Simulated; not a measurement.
# CuI: energy over two strains

A grid of calculations on CuI (F-43m, No. 216; 2 atoms in the cell), to see where the energy is lowest and how it rises around there.

The COD entry's cell or inner coordinates are ideal or old and differ from later refinements, so a difference from it is no clean test against experiment.

Method: DFT PBE, scalar-relativistic, plane waves, PAW.

17 further runs of the same task are left out: 17 set aside as unsound or not needed.

### Step 1. The starting structure

It takes space group F-43m (No. 216, cubic). The conventional cell has a = 6.078 Å, b = 6.078 Å, c = 6.078 Å, α = 90.00°, β = 90.00°, γ = 90.00°. Cu (site symmetry -43m) is surrounded by 4 I at 2.63 Å. I (site symmetry -43m) has 4 Cu at 2.63 Å as nearest neighbours.

Coordinates:

```
CELL_PARAMETERS angstrom
0.00000 3.03896 3.03896
3.03896 0.00000 3.03896
3.03896 3.03896 0.00000
ATOMIC_POSITIONS crystal
Cu 0.75000 0.75000 0.75000
I 0.00000 0.00000 0.00000
```

It is the result of an earlier relaxation at this level (volume 28.07 Å³/atom; gap on the mesh: 1.10 eV).

### Step 3. Plan of the scan

The energy is mapped over two homogeneous strains; x, y and z are the crystal's own axes (z along the conventional c), which in the input's Cartesian frame point along (1.00, 0.00, 0.00), (0.00, 0.00, -1.00), (0.00, 1.00, 0.00).

First coordinate, equal engineering shear yz, xz and xy: 7 values from −11.0 %. Second coordinate, equal normal strain along x, y and z: 7 values from −5.00 %.

Nothing else is relaxed (fractional coordinates fixed). Energies count from the relaxed crystal. Points are written as (first, second).

(The set-up runs are not shown.)

### Step 4. Point (3.7 %, 5.00 %)

Contents of input.yaml:

```yaml
crystal:
  lattice:
    - [0.0, 3.1351445914, 3.1351445914]
    - [3.1351445914, 0.0, 3.1351445914]
    - [3.2466744771, 3.2466744771, -0.1115298856]
  atoms:
    - { symbol: Cu, position: [0.75, 0.75, 0.75] }
    - { symbol: I, position: [0.0, 0.0, 0.0] }
basis:
  ecutwfc: 520.0
kpoints:
  mp_grid: { grid: [8, 8, 8] }
hamiltonian:
  xc: pbe
scf:
  occupations: { method: gaussian, width: 0.05 }
output:
  forces: true
  stress: true
  eigenvalues: true
```

On the command line:

```bash
$ dft run input.yaml --threads 1 --pin off --max-ram 2048MiB --backend cpu --events-out ev --progress --plain --runs-dir out
```

The session goes on with these runs: the other points that were computed.

Before running it: what results should come out? Wanted: lowest point; highest computed point; band gap on the k-mesh; pressure.

The runs gave:

```
                   quantity                                                                           value
               lowest point                                                     (0.0 %, 0.00 %), 0 meV/atom
     highest computed point                               (−11.0 %, −5.00 %), 367 meV/atom above the lowest
band gap on the k-mesh (eV)  0.73 at (11.0 %, 5.00 %) to 1.56 at (0.0 %, −5.00 %); 1.10 at the lowest point
             pressure (GPa)  −3.9 at (0.0 %, 5.00 %) to 14.8 at (−11.0 %, −5.00 %); 0.0 at the lowest point
        time for all points                                                8.5 min on 1 thread, shared host
```

What this shows: The lowest computed point is at (0.0 %, 0.00 %), which is the relaxed crystal itself. The grid shows no other well, apart from its symmetry copies. The highest computed point, (−11.0 %, −5.00 %), lies 367 meV/atom above the lowest. Round the minimum the two coordinates are nearly uncoupled. The curvatures of the interpolated surface at the minimum, over the volume, give stiffnesses of about 99 and 350 GPa for the two patterns (per unit amplitude as drawn, so not the usual moduli), with the ions clamped; on a grid this wide they are rough. A rigid map gives upper bounds: relaxing the other coordinates can only lower a point. These runs have no spin-orbit coupling; with I it would split and shift bands.

The gaps are Kohn-Sham values of a semilocal functional, not quasiparticle or optical gaps. Such gaps usually fall short of the measured ones; spin-orbit coupling, left out here, narrows gaps with I, so the two errors partly cancel.

Hardware used for the timed run behind this: one thread of Arm Neoverse V1. The machine was shared, and the program was a development build.
